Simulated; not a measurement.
# V3Te8Mo: the cost of one run

Program: an electronic-structure code. Level of theory: DFT PBE, scalar-relativistic, plane waves, PAW. These are calculated values, not measurements.

1 further run of the same task is left out (it didn't finish).

## (1) The structure to begin with

The structure is hexagonal, space group P-6m2 (No. 187). Conventional cell: a = 3.656 Å, b = 3.656 Å, c = 29.040 Å, α = 90.00°, β = 90.00°, γ = 120.00°. V (site symmetry 3m) has 6 Te at 2.82 Å as nearest neighbours. V (site symmetry -6m2) is surrounded by 6 Te at 2.82 Å. Te (site symmetry 3m) is surrounded by 3 Mo at 2.82 Å. Te (site symmetry 3m) is surrounded by 3 V at 2.82 Å. Around Mo (site symmetry -6m2) lie 6 Te at 2.82 Å.

Structure file:

```cif
data_structure
_symmetry_space_group_name_H-M 'P 1'
_symmetry_Int_Tables_number 1
_cell_length_a 3.6558
_cell_length_b 3.6558
_cell_length_c 29.0405
_cell_angle_alpha 90.000
_cell_angle_beta 90.000
_cell_angle_gamma 120.000
_cell_volume 336.13
loop_
_atom_site_label
_atom_site_type_symbol
_atom_site_fract_x
_atom_site_fract_y
_atom_site_fract_z
_atom_site_occupancy
V1 V 0.33333 0.66667 0.75000 1
V2 V 0.33333 0.66667 0.25000 1
V3 V 0.66667 0.33333 0.50000 1
Te1 Te 0.33333 0.66667 0.93550 1
Te2 Te 0.33333 0.66667 0.43550 1
Te3 Te 0.66667 0.33333 0.68550 1
Te4 Te 0.66667 0.33333 0.18550 1
Te5 Te 0.33333 0.66667 0.06450 1
Te6 Te 0.33333 0.66667 0.56450 1
Te7 Te 0.66667 0.33333 0.81450 1
Te8 Te 0.66667 0.33333 0.31450 1
Mo1 Mo 0.66667 0.33333 0.00000 1
```

The start is an ordering of an alloy on its end members' structure types: elements ordered on the sites of the Te2Mo type, V/Mo on Mo (P-6m2, No. 187).

## (2) A first look at the guess

The input, input.yaml:

```yaml
crystal:
  lattice:
    - [3.65583072, 0.0, 0.0]
    - [-1.82791536, 3.16604227, 0.0]
    - [0.0, 0.0, 29.04048732]
  atoms:
    - { symbol: V, position: [0.33333333, 0.66666667, 0.75], spin: -2.0 }
    - { symbol: V, position: [0.33333333, 0.66666667, 0.25], spin: 2.0 }
    - { symbol: V, position: [0.66666667, 0.33333333, 0.5], spin: 2.0 }
    - { symbol: Te, position: [0.33333333, 0.66666667, 0.9355] }
    - { symbol: Te, position: [0.33333333, 0.66666667, 0.4355] }
    - { symbol: Te, position: [0.66666667, 0.33333333, 0.6855] }
    - { symbol: Te, position: [0.66666667, 0.33333333, 0.1855] }
    - { symbol: Te, position: [0.33333333, 0.66666667, 0.0645] }
    - { symbol: Te, position: [0.33333333, 0.66666667, 0.5645] }
    - { symbol: Te, position: [0.66666667, 0.33333333, 0.8145] }
    - { symbol: Te, position: [0.66666667, 0.33333333, 0.3145] }
    - { symbol: Mo, position: [0.66666667, 0.33333333, 0.0] }
basis:
  ecutwfc: 420
kpoints:
  mp_grid: { grid: [6, 6, 1] }
hamiltonian:
  xc: pbe
scf:
  occupations: { method: gaussian, width: 0.1 }
  lower_state_search: "off"
output:
  forces: true
  stress: true
  eigenvalues: true
  populations: true
magnetization:
  spin_polarized: true
```

On the command line:

```sh
> dft run input.yaml --threads 4 --pin off --max-ram 8192MiB --backend cpu --events-out ev --progress --plain --runs-dir out
```

What time and memory should one allow on 4 threads of Intel Xeon Platinum 8375C at 2.90GHz (Ice Lake), shared host?

About 24 s, with a peak of 1.3 GiB.
